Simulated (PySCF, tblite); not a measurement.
# C₅H₁₂BS−: geometry, infrared bands and NMR shifts

Wanted: the infrared bands and NMR shifts of C₅H₁₂BS− (`[BH3-]SC(=C)C(C)C`), by calculation.

The runs use tblite 0.8.0 and PySCF 2.14.0, with density-fitted response routines of our own; the level of theory stands in each step. All values are computed, except where a source is named. Atoms count from 0, in the outputs and in this text.

### 1 The molecule as given

19 atoms, charge -1, multiplicity 1; geometry from: force field or distance geometry start.

Bonds of the start (Å): B0–S1 1.87, S1–C2 1.76, C2–C3 1.35, C2–C4 1.52, C4–C5 1.49, C4–C6 1.52, B0–H7 1.19, B0–H8 1.20, B0–H9 1.21, C3–H10 1.09, C3–H11 1.08, C4–H12 1.12, C5–H13 1.10, C5–H14 1.10, C5–H15 1.12, C6–H16 1.10, C6–H17 1.12, C6–H18 1.09.

### 2 Optimising the geometry with GFN2-xTB

The job: settings as JSON, then the geometry in Å.

```
{"job": {"kind": "relax", "xc": "GFN2-xTB", "basis": "xTB"}, "charge": -1, "multiplicity": 1}
B      3.098800    -0.062700     0.131300
S      1.331300    -0.679600     0.159300
C      0.097100     0.545800    -0.082200
C      0.354400     1.849700    -0.300200
C     -1.347800     0.073100    -0.053900
C     -1.602900    -0.598000     1.247100
C     -1.530000    -0.950700    -1.163900
H      3.819800    -0.865600     0.629200
H      3.512200     0.201500    -0.959500
H      3.135000     0.930500     0.820000
H     -0.523600     2.480300    -0.434200
H      1.361300     2.235900    -0.317500
H     -2.042200     0.938400    -0.196800
H     -1.631100     0.108800     2.091800
H     -0.828900    -1.373200     1.376100
H     -2.579500    -1.136500     1.161000
H     -2.383100    -1.567300    -0.854100
H     -0.620300    -1.608200    -1.107300
H     -1.630100    -0.512800    -2.153800
```

Launch:

```sh
$ OMP_NUM_THREADS=1 python probes_run.py task.json out
```

The driver reads the jobs from task.json and runs them one after another.

The program printed:

```text
step      E/eV     max force
  0    -585.35874    1.643
  1    -585.50567    0.944
  2    -585.57223    0.632
  3    -585.61539    0.381
  4    -585.64315    0.425
  5    -585.66014    0.410
  6    -585.67931    0.348
  7    -585.69317    0.267
  8    -585.70162    0.202
  9    -585.70768    0.237
 10    -585.71351    0.204
 11    -585.71925    0.211
 12    -585.72408    0.180
 13    -585.72763    0.158
 14    -585.73098    0.130
 15    -585.73454    0.155
 16    -585.73803    0.158
 17    -585.74109    0.108
 18    -585.74351    0.117
 19    -585.74551    0.107
 20    -585.74757    0.116
 21    -585.75004    0.151
 22    -585.75328    0.206
 23    -585.75719    0.224
 24    -585.76059    0.171
 25    -585.76291    0.081
 26    -585.76467    0.077
 27    -585.76622    0.094
 28    -585.76787    0.129
 29    -585.76958    0.125
 30    -585.77129    0.091
 31    -585.77309    0.095
 32    -585.77501    0.098
 33    -585.77683    0.089
 34    -585.77828    0.086
 35    -585.77933    0.072
 36    -585.78008    0.062
 37    -585.78066    0.056
 38    -585.78120    0.052
 39    -585.78172    0.054
 40    -585.78228    0.062
 41    -585.78295    0.065
 42    -585.78372    0.062
 43    -585.78447    0.052
 44    -585.78502    0.066
 45    -585.78540    0.055
 46    -585.78573    0.048
 47    -585.78615    0.037
 48    -585.78643    0.037
 49    -585.78662    0.025
 50    -585.78672    0.023
 51    -585.78682    0.026
 52    -585.78695    0.029
 53    -585.78709    0.029
 54    -585.78721    0.026
 55    -585.78729    0.020
 56    -585.78739    0.023
 57    -585.78749    0.026
 58    -585.78759    0.021
 59    -585.78766    0.018
 60    -585.78771    0.016
 61    -585.78777    0.021
 62    -585.78782    0.018
 63    -585.78785    0.014
 64    -585.78787    0.009
```

Along the way: (not every step is listed)

```tsv
step	energy from step 0 (eV)	largest force (eV/Å)
0	0.0000	1.6434
1	-0.1469	0.9435
2	-0.2135	0.6315
3	-0.2567	0.3811
4	-0.2844	0.4246
5	-0.3014	0.4099
6	-0.3206	0.3483
7	-0.3344	0.2671
8	-0.3429	0.2023
13	-0.3689	0.1582
18	-0.3848	0.1166
23	-0.3985	0.2244
28	-0.4091	0.1290
33	-0.4181	0.0892
38	-0.4225	0.0516
43	-0.4257	0.0521
48	-0.4277	0.0369
53	-0.4284	0.0288
58	-0.4289	0.0210
59	-0.4289	0.0176
60	-0.4290	0.0158
61	-0.4290	0.0212
62	-0.4291	0.0185
63	-0.4291	0.0144
64	-0.4291	0.0094
```

Distances of close pairs at the start and the end, largest changes first:

```tsv
bond	before (Å)	after (Å)	change (Å)
B0–S1	1.872	1.957	+0.085
C4–C5	1.486	1.527	+0.041
C6–H17	1.124	1.086	-0.037
C5–H15	1.119	1.091	-0.028
C4–H12	1.119	1.099	-0.019
C5–H14	1.103	1.086	-0.017
B0–H7	1.188	1.204	+0.016
C5–H13	1.102	1.088	-0.014
```

The final coordinates are the input of the step that follows.

### 3 Harmonic vibrations with GFN2-xTB

The job: settings as JSON, then the geometry in Å.

```
{"job": {"kind": "ir", "xc": "GFN2-xTB", "basis": "xTB"}, "charge": -1, "multiplicity": 1}
B      3.096345     0.111750     0.157796
S      1.345766    -0.761130     0.225998
C      0.142607     0.471846    -0.075420
C      0.427495     1.749648    -0.328451
C     -1.296075    -0.004290    -0.046877
C     -1.636300    -0.632707     1.303045
C     -1.542810    -1.004984    -1.174926
H      3.868992    -0.777578     0.408200
H      3.253967     0.544133    -0.956511
H      3.111547     0.970084     1.003612
H     -0.354469     2.475175    -0.511700
H      1.439461     2.107570    -0.359783
H     -1.946355     0.868594    -0.202108
H     -1.494350     0.092123     2.102164
H     -0.970059    -1.472445     1.478942
H     -2.670855    -0.978614     1.322097
H     -2.572687    -1.364447    -1.160156
H     -0.864754    -1.845219    -1.053830
H     -1.347270    -0.540260    -2.139553
```

The program printed:

```text
mode    cm-1     km/mol
  1      42.2      1.03
  2      59.7      0.99
  3     181.0      2.09
  4     191.7      0.16
  5     204.8      0.33
  6     224.9      4.23
  7     230.9      1.82
  8     235.3      0.97
  9     325.9      0.32
 10     406.5      1.31
 11     493.4      5.96
 12     532.6      1.24
 13     553.2      1.20
 14     655.7      4.93
 15     661.2      0.00
 16     787.2     21.33
 17     829.5     33.91
 18     843.5     23.26
 19     858.3     15.40
 20     941.7      3.58
 21     963.1      3.49
 22     985.2      0.15
 23    1046.8     38.17
 24    1111.5    460.45
 25    1143.3      2.09
 26    1177.3      0.86
 27    1208.2     20.83
 28    1250.6     89.79
 29    1258.4     97.18
 30    1306.6     16.56
 31    1320.9      7.04
 32    1386.9      4.12
 33    1400.5      5.22
 34    1414.3     10.80
 35    1488.1      0.51
 36    1496.8      4.99
 37    1500.9      0.94
 38    1512.9      2.03
 39    1643.0     91.42
 40    2278.6    420.88
 41    2292.5    301.08
 42    2357.8    253.01
 43    2870.3     87.04
 44    2976.0      2.24
 45    2983.1    205.57
 46    3020.2     50.87
 47    3022.3    102.66
 48    3024.2     55.56
 49    3049.1      7.19
 50    3053.2     41.86
 51    3151.1     28.77
```

The strongest bands and the atoms that carry them (share of the mass-weighted mode):

```tsv
cm⁻¹	km/mol	atoms
1112	460.4	H9 29 %, H8 29 %, H7 28 %, B0 13 %
1258	97.2	H7 53 %, H9 22 %, H8 17 %
1643	91.4	C2 50 %, C3 42 %
2279	420.9	H8 53 %, H9 37 %
2292	301.1	H7 41 %, H9 32 %, H8 18 %
2358	253.0	H7 52 %, H9 25 %, H8 22 %
2983	205.6	H16 52 %, H15 41 %
3022	102.7	H10 76 %, H13 15 %
```

### 4 NMR shieldings: PBE0/pcSseg-1

The job, as its differences from that of step 3:

```diff
@@ -1,2 +1,2 @@
-{"job": {"kind": "ir", "xc": "GFN2-xTB", "basis": "xTB"}, "charge": -1, "multiplicity": 1}
+{"job": {"kind": "nmr", "xc": "PBE0", "basis": "pcSseg-1"}, "charge": -1, "multiplicity": 1}
 B      3.096345     0.111750     0.157796
```

Level: GIAO PBE0/pcSseg-1 NMR shielding, non-relativistic, gas phase.

The program printed:

```text
coarse grid: 15584 points
cycle   1  E = -620.2226510801  dE =  4.883e-01  |g| = 5.324e-01  |ddm| = 3.773e+00
cycle   2  E = -620.2355397983  dE = -1.289e-02  |g| = 5.351e-01  |ddm| = 1.572e+00
cycle   3  E = -620.3217000634  dE = -8.616e-02  |g| = 3.395e-02  |ddm| = 6.996e-01
cycle   4  E = -620.3218094782  dE = -1.094e-04  |g| = 2.835e-02  |ddm| = 8.359e-02
cycle   5  E = -620.3220082341  dE = -1.988e-04  |g| = 8.384e-03  |ddm| = 3.868e-02
cycle   6  E = -620.3220254442  dE = -1.721e-05  |g| = 1.816e-03  |ddm| = 9.724e-03
cycle   7  E = -620.3220261988  dE = -7.546e-07  |g| = 4.351e-04  |ddm| = 2.523e-03
final grid: 143464 points
cycle   8  E = -620.3680716770  dE = -5.072e-05  |g| = 9.225e-03  |ddm| = 3.879e-02
cycle   9  E = -620.3680603810  dE =  1.130e-05  |g| = 1.127e-02  |ddm| = 2.084e-02
cycle  10  E = -620.3680942417  dE = -3.386e-05  |g| = 1.315e-03  |ddm| = 1.346e-02
cycle  11  E = -620.3680947414  dE = -4.996e-07  |g| = 2.444e-04  |ddm| = 2.015e-03
cycle  12  E = -620.3680947538  dE = -1.242e-08  |g| = 1.093e-04  |ddm| = 3.597e-04
cycle  13  E = -620.3680947569  dE = -3.124e-09  |g| = 3.926e-05  |ddm| = 1.831e-04
cycle  14  E = -620.3680947573  dE = -3.919e-10  |g| = 7.662e-06  |ddm| = 4.247e-05
converged SCF energy = -620.3680947573

GIAO shielding tensors (ppm)
atom      isotropic    diamagn.    paramagn.     s11        s22        s33       span
  0 B      135.041     188.978     -53.937    122.181    130.585    152.357     30.175
  1 S      561.776    1058.962    -497.186    348.701    568.720    767.907    419.206
  2 C       11.640     260.793    -249.153   -103.236     -2.651    140.805    244.041
  3 C       87.451     253.736    -166.285     -3.622    117.070    148.904    152.526
  4 C      141.455     244.440    -102.985    124.592    137.467    162.306     37.714
  5 C      160.502     247.380     -86.878    143.538    154.577    183.392     39.854
  6 C      159.744     247.500     -87.757    141.319    153.399    184.514     43.195
  7 H       30.159      31.037      -0.878     27.024     28.418     35.036      8.012
  8 H       30.138      31.035      -0.897     26.543     28.343     35.528      8.985
  9 H       30.158      31.039      -0.881     26.602     28.353     35.520      8.918
 10 H       26.841      33.415      -6.574     23.846     25.717     30.959      7.113
 11 H       27.128      32.797      -5.670     23.195     26.090     32.098      8.903
 12 H       29.459      33.862      -4.403     26.640     27.800     33.938      7.298
 13 H       30.885      30.736       0.149     26.951     28.718     36.985     10.034
 14 H       29.439      30.737      -1.298     24.334     31.322     32.661      8.327
 15 H       31.357      30.536       0.822     27.344     29.020     37.707     10.363
 16 H       31.329      30.573       0.756     27.320     28.988     37.680     10.360
 17 H       29.504      30.693      -1.189     24.485     31.460     32.567      8.081
 18 H       30.856      30.765       0.092     26.881     28.821     36.868      9.987
```

Wall time 47 s (1 thread of Intel Xeon at 2.70GHz, shared host); peak memory 0.84 GiB.

The references, computed at this level on geometries of the same kind, shield at (ppm): 1H TMS 31.72, 13C TMS 186.9, 11B BF3·OEt2 100.1, 33S CS2 504. Their shielding less the atom's gives the shift. The references are single molecules in the gas phase. Atoms listed in one row are averaged.

```tsv
atoms	environment	σ (ppm)	δ (ppm)
C2	fully substituted alkene carbon	11.6	175.3
C3	terminal =CH2 carbon	87.5	99.5
C4	allylic sp3 CH	141.5	45.5
C5, C6	methyl carbon	160.1	26.8
H10	hydrogen on a terminal =CH2 carbon	26.84	4.88
H11	hydrogen on a terminal =CH2 carbon	27.13	4.59
H12	hydrogen on an allylic sp3 CH	29.46	2.26
H7, H8, H9	hydrogen on a boron bonded to S	30.15	1.57
H13, H14, H15, H16, H17, H18	hydrogen on a methyl carbon	30.56	1.16
B0	boron bonded to S, 3 H	135.0	-35.0
S1	sulfur bonded to C, B	562	-58
```

Charges from the same density, by scheme (e):

```tsv
atoms	Mulliken	IAO	Hirshfeld	ESP fit
B0	-0.16	-0.55	-0.18	-0.17
S1	-0.20	-0.06	-0.12	-0.34
C2	-0.32	-0.09	-0.02	0.24
C3	-0.13	-0.41	-0.18	-0.65
C4	-0.30	-0.08	-0.03	0.24
C5, C6	-0.19	-0.41	-0.13	-0.40
```

Mayer bond orders: B0–S1 0.79, S1–C2 1.13, C2–C3 1.86, C2–C4 0.99, C4–C5 1.02, C4–C6 1.02.

### 5 Outcome

```
                                                               quantity                             value
                              strongest single infrared mode (GFN2-xTB)             1112 cm⁻¹, 460 km/mol
                                           zero-point energy (GFN2-xTB)                     97.1 kcal/mol
13C shifts against TMS (PBE0/pcSseg-1, means over atoms taken as alike)       175.3, 99.5, 45.5, 26.8 ppm
 1H shifts against TMS (PBE0/pcSseg-1, means over atoms taken as alike)  4.88, 4.59, 2.26, 1.57, 1.16 ppm
                            11B shifts against BF3·OEt2 (PBE0/pcSseg-1)                         -35.0 ppm
                                 33S shifts against CS2 (PBE0/pcSseg-1)                           -58 ppm
```

What this shows: The optimisation took 64 steps and gained 0.429 eV; among the bonded pairs, B0–S1 changed most, from 1.872 to 1.957 Å. No mode is imaginary among the 51: a minimum at this level. The strongest single mode, at 1112 cm⁻¹, moves mainly H9, H8 and H7. GFN2-xTB is a fitted tight-binding method: band positions and strengths are rough. Its intensities can rank the bands wrongly. At PBE0/pcSseg-1: Shielding is most anisotropic at S1 (span 419 ppm, paramagnetic term -497 ppm).
